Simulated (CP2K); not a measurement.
**C3H5ClSi (SMILES C#CC([SiH3])Cl) at IPEA1-xTB**

What is the vertical ionisation energy of C3H5ClSi at IPEA1-xTB? 

The results are computed with CP2K 2026.2.

5 further runs of the same task are left out: 1 that didn't finish, 4 set aside as unsound or not needed.

**1. The system as given**

C3H5ClSi has 10 atoms, charge 0, and is taken as a singlet. SMILES: `C#CC([SiH3])Cl`. The coordinates come from a GFN2-xTB relaxation.

Bond lengths: C1–C2 1.198 Å, C2–C3 1.431 Å, C3–Si4 1.924 Å, C3–Cl5 1.815 Å, C1–H6 1.049 Å, C3–H7 1.091 Å, Si4–H8 1.464 Å, Si4–H9 1.461 Å, Si4–H10 1.459 Å. Some angles: C1–C2–C3 177.3°, C2–C3–Si4 113.3°, C2–C3–Cl5 109.2°, Si4–C3–Cl5 106.2°, C2–C1–H6 178.2°, C2–C3–H7 110.0°, Si4–C3–H7 112.3°, Cl5–C3–H7 105.5°, C3–Si4–H8 107.1°, C3–Si4–H9 106.4°.

**2. Energy and forces at IPEA1-xTB**

mol.inp reads:

```
&GLOBAL
  PROJECT_NAME mol
  RUN_TYPE ENERGY_FORCE
  PRINT_LEVEL MEDIUM
&END GLOBAL

&FORCE_EVAL
  METHOD QS
  &DFT
    CHARGE 0
    MULTIPLICITY 1
    &QS
      METHOD XTB
      EPS_DEFAULT 1.0E-10
      &XTB
        GFN_TYPE TBLITE
        &TBLITE
          METHOD IPEA1
        &END TBLITE
        CHECK_ATOMIC_CHARGES F
      &END XTB
    &END QS
    ! isolated system
    &POISSON
      PERIODIC NONE
      POISSON_SOLVER ANALYTIC
    &END POISSON
    ! self-consistent field
    &SCF
      SCF_GUESS ATOMIC
      EPS_SCF 1.0E-06
      MAX_SCF 150
      ADDED_MOS 2
      &DIAGONALIZATION
        ALGORITHM STANDARD
      &END DIAGONALIZATION
      &MIXING
        METHOD DIRECT_P_MIXING
        ALPHA 0.4
      &END MIXING
      &SMEAR ON
        METHOD FERMI_DIRAC
        ELECTRONIC_TEMPERATURE [K] 300
      &END SMEAR
    &END SCF
    ! extra output
    &PRINT
      &MOMENTS
        PERIODIC F
        REFERENCE COM
        MAX_MOMENT 1
      &END MOMENTS
      &MO ON
        ENERGIES T
        OCCUPATION_NUMBERS T
        NDIGITS 6
        &EACH
          QS_SCF 0
        &END EACH
        ADD_LAST NUMERIC
      &END MO
      &HIRSHFELD OFF
      &END HIRSHFELD
    &END PRINT
  &END DFT
  &SUBSYS
    &CELL
      ABC [angstrom] 16.7 15.8 15.4
      PERIODIC NONE
    &END CELL
    &COORD
      UNIT bohr
      C     -3.4437991     2.6605454     1.2813477
      C     -1.7804622     1.7147375     0.0702222
      C      0.1508190     0.4700127    -1.3565210
      Si     2.1450092    -1.8326375     0.6297701
      Cl    -1.3049882    -1.4087908    -3.8289064
      H     -4.8767217     3.5435388     2.3275379
      H      1.3117723     1.8648951    -2.3360416
      H      3.3673975    -0.3452908     2.6164014
      H      3.9938984    -2.9460830    -1.0909578
      H      0.4370748    -3.7209274     1.6871286
    &END COORD
    &TOPOLOGY
      &CENTER_COORDINATES
      &END CENTER_COORDINATES
    &END TOPOLOGY
  &END SUBSYS
  &PRINT
    &FORCES ON
    &END FORCES
  &END PRINT
&END FORCE_EVAL
```

The run is started by

```sh
$ OMP_NUM_THREADS=1 cp2k.psmp -i mol.inp -o mol.out
```

Standard output:

```text
CP2K| version string:                                       CP2K version 2026.2
 CP2K| Input file name                                                   mol.inp

 GLOBAL| Basis set file name                                           BASIS_SET
 GLOBAL| Potential file name                                           POTENTIAL
 GLOBAL| Coordinate file name                                      __STD_INPUT__
 GLOBAL| Method name                                                        CP2K
 GLOBAL| Project name                                                        mol
 GLOBAL| Run type                                                   ENERGY_FORCE
 GLOBAL| FFT library                                                       FFTW3
 GLOBAL| Diagonalization library                                       ScaLAPACK
 GLOBAL| Global print level                                               MEDIUM
 GLOBAL| Total number of message passing processes                             1
 GLOBAL| Number of threads for this process                                    1
 GLOBAL| CPU model name                                                  UNKNOWN

 CELL| Volume [angstrom^3]:                                          4063.444000
 CELL| Vector a [angstrom]:      16.700     0.000     0.000   |a| =    16.700000
 CELL| Vector b [angstrom]:       0.000    15.800     0.000   |b| =    15.800000
 CELL| Vector c [angstrom]:       0.000     0.000    15.400   |c| =    15.400000
 CELL| Angle (b,c), alpha [degree]:                                    90.000000
 CELL| Angle (a,c), beta  [degree]:                                    90.000000
 CELL| Angle (a,b), gamma [degree]:                                    90.000000
 CELL| Numerically orthorhombic:                                             YES
 CELL| Periodicity                                                          NONE

 GENERATE|  Preliminary Number of Bonds generated:                             0
 GENERATE|  Achieved consistency in connectivity generation.

                  #####   #####        #     #   #     #       #
                 #     # #     #      #    ##### #     #   # #####  ####
                 #     # #           #       #   ###   #       #   #    #
                 #     #  #####     #        #   #  #  #   #   #   ######
                 #   # #       #   #         #   #   # #   #   #   #
                 #    #  #     #  #          #   #  #  # # #   #    #   #
                  #### #  #####  #           #   ###   ##  #   #     ###

                                   IPEA1-xTB
                                 Version 0.0

 xTB| Parameter file                                             xTB1_parameters
 xTB| Basis expansion STO-NG                                                   6
 xTB| Basis expansion STO-NG for Hydrogen                                      4
 xTB| Repulsive pair potential accuracy                               0.1000E-09
 xTB| Repulsive enhancement factor                                      0.000000
 xTB| Halogen interaction potential                                            T
 xTB| Halogen interaction potential cutoff radius                         20.000
 xTB| Nonbonded interactions                                                   F
 xTB| vdW potential type:                                              DFTD3(BJ)
 xTB| D3 Dispersion: Parameter                                         dftd3.dat
 xTB| Huckel constants ks kp kd                        1.850     2.250     2.000
 xTB| Huckel constants ksp k2sh                                  2.080     2.850
 xTB| Mataga-Nishimoto exponent                                            2.000
 xTB| Repulsion potential exponent                                         1.500
 xTB| Coordination number scaling kcn(s) kcn(p) kc     0.006    -0.003    -0.005
 xTB| Electronegativity scaling                                           -0.007
 xTB| Halogen potential scaling kxr kx2                          1.300     0.440
 xTB| SCC mixer:                                                       AUTO
 xTB| tblite accuracy:                                                 1.000E+00
 xTB| tblite SCC mixer damping:                                            0.400
 xTB| tblite SCC mixer iterations:                                           250
 xTB| tblite SCC mixer memory:                                               250
 xTB| tblite SCC mixer solver:                                         GVD
 xTB| tblite SCC mixer omega0:                                         1.000E-02
 xTB| tblite SCC mixer min weight:                                     1.000E+00
 xTB| tblite SCC mixer max weight:                                     1.000E+05
 xTB| tblite SCC mixer weight factor:                                  1.000E-02

 ATOMIC KIND INFORMATION

  1. Atomic kind: C                                     Number of atoms:       3

     Orbital Basis Set                                                 C _STO-9G

       Number of orbital shell sets:                                           3
       Number of orbital shells:                                               3
       Number of primitive Cartesian functions:                               21
       Number of Cartesian basis functions:                                    5
       Number of spherical basis functions:                                    5
       Norm type:                                                              3

     AE Potential information for                                         Carbon
       Gaussian exponent of the core charge distribution:               3.373250
       Electronic configuration (s p d ...):                       2   2   0   0

[... 96 lines left out ...]
 PW_GRID|   Bounds   1             -7       7                Points:          15
 PW_GRID|   Bounds   2             -7       7                Points:          15
 PW_GRID|   Bounds   3             -7       7                Points:          15
 PW_GRID| Volume element (a.u.^3)   8.125         Volume (a.u.^3)     27421.4797
 PW_GRID| Grid span                                                    FULLSPACE

 POISSON| Solver                                                        ANALYTIC
 POISSON| Periodicity                                                       NONE

 Extrapolation method: initial_guess

 Number of electrons:                                                         28
 Number of occupied orbitals:                                                 14
 Number of molecular orbitals:                                                43

 Number of orbital functions:                                                 43
 Number of independent orbital functions:                                     43

 SCF WAVEFUNCTION OPTIMIZATION

  Step     Update method      Time    Convergence         Total energy    Change
  ------------------------------------------------------------------------------
     1 TBLite/Diag 0.40E+00    0.0     0.27388722       -15.9308544120 -1.59E+01
     2 TBLite/Diag 0.40E+00    0.0     0.56282581       -15.8024977560  1.28E-01
     3 TBLite/Diag 0.40E+00    0.0     0.39696791       -16.1825013949 -3.80E-01
     4 TBLite/Diag 0.40E+00    0.0     0.05860182       -16.1962353386 -1.37E-02
     5 TBLite/Diag 0.40E+00    0.0     0.00752192       -16.1965407938 -3.05E-04
     6 TBLite/Diag 0.40E+00    0.0     0.00253124       -16.1965478631 -7.07E-06
     7 TBLite/Diag 0.40E+00    0.0     0.00098159       -16.1965486131 -7.50E-07
     8 TBLite/Diag 0.40E+00    0.0     0.00015214       -16.1965487847 -1.72E-07
     9 TBLite/Diag 0.40E+00    0.0     0.00010714       -16.1965488030 -1.83E-08
    10 TBLite/Diag 0.40E+00    0.0     0.00002755       -16.1965488041 -1.11E-09
    11 TBLite/Diag 0.40E+00    0.0     0.00000695       -16.1965488042 -7.97E-11
    12 TBLite/Diag 0.40E+00    0.0     0.00000069       -16.1965488042 -2.86E-12

  *** SCF run converged in    12 steps ***

  Core Hamiltonian energy:                                    -16.48497327923232
  Repulsive potential energy:                                   0.28511320276232
  Electrostatic energy:                                         0.00731935935521
  Self-consistent dispersion energy:                            0.00000000000000
  Non-self consistent dispersion energy:                       -0.00400808711294
  Correction for halogen bonding:                               0.00000000000000
  Electronic entropic energy:                                  -0.00000000000000
  Fermi energy:                                                -0.26894775558518

  Total energy:                                               -16.19654880422774
  Total energy (extrapolated to T->0):                        -16.19654880422774

 MULLIKEN POPULATION ANALYSIS

  # Atom   Element   Kind        Atomic population                    Net charge
       1     C          1                 4.068359                     -0.068359
       2     C          1                 4.021025                     -0.021025
       3     C          1                 3.984860                      0.015140
[... 6 lines of this table left out ...]
      10     H          4                 1.040111                     -0.040111
 # Total charge                          28.000000                      0.000000

 TB_DIPOLE| Dipole type                                             non-periodic
 TB_DIPOLE| Ref. Point [Bohr]      15.81253264      14.58891511      14.05888889
 TB_DIPOLE| Moment [a.u.]           0.24744042       0.33487673       0.40596204
 TB_DIPOLE| Moment [Debye]          0.62893074       0.85117166       1.03185249
 TB_DIPOLE| Derivative [a.u.]       0.00000000       0.00000000       0.00000000

 MO| EIGENVALUES AND OCCUPATION NUMBERS
 MO|
 MO|  Index      Eigenvalue [a.u.]        Eigenvalue [eV]             Occupation
 MO|      1              -0.933520             -25.402373               2.000000
 MO|      2              -0.832099             -22.642552               2.000000
 MO|      3              -0.766410             -20.855069               2.000000
[... 39 lines of this table left out ...]
 MO|     43              90.032288            2449.903135               0.000000
 MO| Sum:                                                              28.000000
 MO| E(Fermi):           -0.268948 a.u.         -7.318441 eV
 MO| Band gap:            0.191685 a.u.          5.216019 eV

 ENERGY| Total FORCE_EVAL ( QS ) energy [hartree]            -16.196548804227735

 FORCES| Atomic forces [hartree/bohr]
 FORCES|   Atom     x               y               z               |f|
 FORCES|      1  8.10027536E-04 -5.19783353E-04  2.42114779E-04   9.92440884E-04
 FORCES|      2 -3.44183419E-03 -3.31648634E-04 -1.56291101E-03   3.79458881E-03
 FORCES|      3  8.77323559E-03 -5.62605325E-03  1.55164480E-03   1.05370650E-02
[... 7 lines of this table left out ...]
 FORCES| Sum     2.94902991E-17  3.01841885E-16 -1.73472348E-18
 FORCES| Total atomic force                                       3.03284043E-16

 MEMORY| Estimated peak process memory [MiB]                                 144

 -------------------------------------------------------------------------------
 ----                             MULTIGRID INFO                            ----
 -------------------------------------------------------------------------------
 total grid count     :          4160              cutoff [a.u.]            1.00

 -------------------------------------------------------------------------------
 -                                                                             -
 -                                T I M I N G                                  -
 -                                                                             -
 -------------------------------------------------------------------------------
 SUBROUTINE                       CALLS  ASD         SELF TIME        TOTAL TIME
                                MAXIMUM       AVERAGE  MAXIMUM  AVERAGE  MAXIMUM
 CP2K                                 1  1.0    0.004    0.004    0.060    0.060
 qs_forces                            1  2.0    0.000    0.000    0.047    0.047
 qs_energies                          1  3.0    0.000    0.000    0.037    0.037
 scf_env_do_scf                       1  4.0    0.000    0.000    0.031    0.031
 scf_env_do_scf_inner_loop           12  5.0    0.002    0.002    0.031    0.031
 qs_scf_new_mos                      12  6.0    0.000    0.000    0.025    0.025
 cp_dbcsr_plus_fm_fm_t               14  7.9    0.000    0.000    0.014    0.014
 calculate_dm_sparse                 13  7.0    0.000    0.000    0.013    0.013
 dbcsr_multiply_generic              14  8.9    0.001    0.001    0.010    0.010
 qs_init_subsys                       1  2.0    0.002    0.002    0.008    0.008
 build_tblite_matrices                2  4.0    0.004    0.004    0.007    0.007
 rebuild_ks_matrix                   13  6.8    0.000    0.000    0.006    0.006
 build_tblite_ks_matrix              13  7.8    0.006    0.006    0.006    0.006
 eigensolver                         13  7.0    0.001    0.001    0.006    0.006
 copy_dbcsr_to_fm                    25  7.4    0.000    0.000    0.005    0.005
 -------------------------------------------------------------------------------

 -------------------------------------------------------------------------------
```

It took 0.44 s on 1 thread of Arm Neoverse N1, shared host; peak memory 0.14 GiB.

(Part 1 of 2 ends here.)
